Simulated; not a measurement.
# Zr2Ni: one candidate structure

Where does Zr2Ni go from the start given, AlB2 type (P6/mmm, No. 191)?

Program: an electronic-structure code. Level of theory: DFT PBE, scalar-relativistic, plane waves, PAW. These are calculated values, not measurements.

## (1) Starting point

The structure is hexagonal, space group P6/mmm (No. 191). The conventional cell has a = 3.848 Å, b = 3.848 Å, c = 4.155 Å, α = 90.00°, β = 90.00°, γ = 120.00°. Around Zr (site symmetry -6m2) lie 3 Zr at 2.22 Å. Ni (site symmetry 6/mmm) is surrounded by 12 Zr at 3.04 Å.

Structure file:

```xyz
3
Lattice="3.8480 0.0000 0.0000 -1.9240 3.3325 0.0000 0.0000 0.0000 4.1549" Properties=species:S:1:pos:R:3 pbc="T T T"
Zr    0.0000    2.2217    2.0774
Zr    1.9240    1.1108    2.0774
Ni    0.0000    0.0000    0.0000
```

## (2) Probe: one point at the start

input.yaml reads:

```yaml
crystal:
  lattice:
    - [3.8480304056, 0.0, 0.0]
    - [-1.9240152028, 3.3324920858, 0.0]
    - [0.0, 0.0, 4.1548501057]
  atoms:
    - { symbol: Zr, position: [0.3333333333, 0.6666666667, 0.5] }
    - { symbol: Zr, position: [0.6666666667, 0.3333333333, 0.5] }
    - { symbol: Ni, position: [0.0, 0.0, 0.0], spin: 2.0 }
basis:
  ecutwfc: 420
kpoints:
  mp_grid: { grid: [6, 6, 4] }
hamiltonian:
  xc: pbe
scf:
  occupations: { method: gaussian, width: 0.1 }
  lower_state_search: "off"
output:
  forces: true
  stress: true
  eigenvalues: true
  populations: true
magnetization:
  spin_polarized: true
```

On the command line:

```sh
dft run input.yaml --threads 1 --pin off --max-ram 2560MiB --backend cpu --events-out ev --progress --plain --runs-dir out
```

The log of the run, shortened:

```text
Warning: RAYON_NUM_THREADS=1 ignored (pool sized by the plan → 1); use --threads N
[...]
Pseudopotentials: kind: paw
Pseudopotential: Zr, paw, valence charge 12, recommended cutoff 420 eV (normal), Zr.paw
Pseudopotential: Ni, paw, valence charge 18, recommended cutoff 420 eV (normal), Ni.paw
Functional definition: PBE
[...]
Crystal: 3 atoms, lattice volume = 53.280 Å³
Basis set: ecut = 420 eV, 1057 PW (Γ), exchange–correlation on 54×54×60 points (8 copies of the dense FFT grid, shifted against one another)
Bands: 27, of which v1, the nominal top of the filled ones, is band 21 counted from 1 (20 counted from 0)
Symmetry: 24 space group operations
Space group: P6/mmm (ITA 191), of the structure as read, at distance tolerance 3.8e-5 Å
Magnetic group: BNS 191.233 (UNI 1463), of the structure as read, at distance tolerance 3.8e-5 Å
k-points: 21 of 144
[...]
WARN: the starting moments were not kept: the SCF closed with an absolute magnetisation of 4.0e-5 μB, where they sum to 2 μB in size (1 site). That is at most 0.1 of that sum. Measured as dr2_m measures the in/out step, that magnetisation stands 5.5e-10 eV from none, at or under the [...]
Free energy (F): -14201.209610 eV
[...]
E sigma→0 (E₀):  -14201.194096 eV
Entropy (-TS):   -0.031027 eV (-10.342 meV/atom)
Fermi energy:    15.169134 eV
[...]
--- Forces (eV/Å), atoms counted from 1 ---
  atom   1  Zr    -0.00000000    -0.00000000     0.00000000
  atom   2  Zr     0.00000000     0.00000000     0.00000000
  atom   3  Ni    -0.00000000     0.00000000     0.00000000
[...]
--- Stress (GPa, compression-positive) ---
       51.200121      -0.000000       0.000000
       -0.000000      51.200121       0.000000
        0.000000       0.000000     -29.000629
  P = ⅓ Tr σ = 24.4665 GPa (244.665 kbar)
--- Band table (eV; the first three rows and the last of 42) ---
[... band rows left out ...]
[...]
--- Löwdin populations: 3 sites ---
  site symbol       q [e]    m [muB]
     0     Zr     12.1282    -0.0000
     1     Zr     12.1282    -0.0000
     2     Ni     17.4967    -0.0000
  spilling = 0.005878 (of n_electrons = 42.000000)
```

Run time: 4.8 s. Hardware: 1 thread of Intel Xeon 6975P-C (Granite Rapids), shared host; peak memory 0.4 GiB.

Per atom:

| atom | Löwdin electrons |
| --- | --- |
| Zr1 | 12.13 |
| Zr2 | 12.13 |
| Ni3 | 17.50 |

The Löwdin counts miss 0.25 of the 42 electrons, which the atomic orbitals do not span, so they are no charges.

From the probe: pressure 24.5 GPa, largest force 0.00 eV/Å, gap on this mesh none (metal). Stress or forces are large, so a loose relaxation on a coarse mesh comes first.

(Continued in part 2 of 4.)
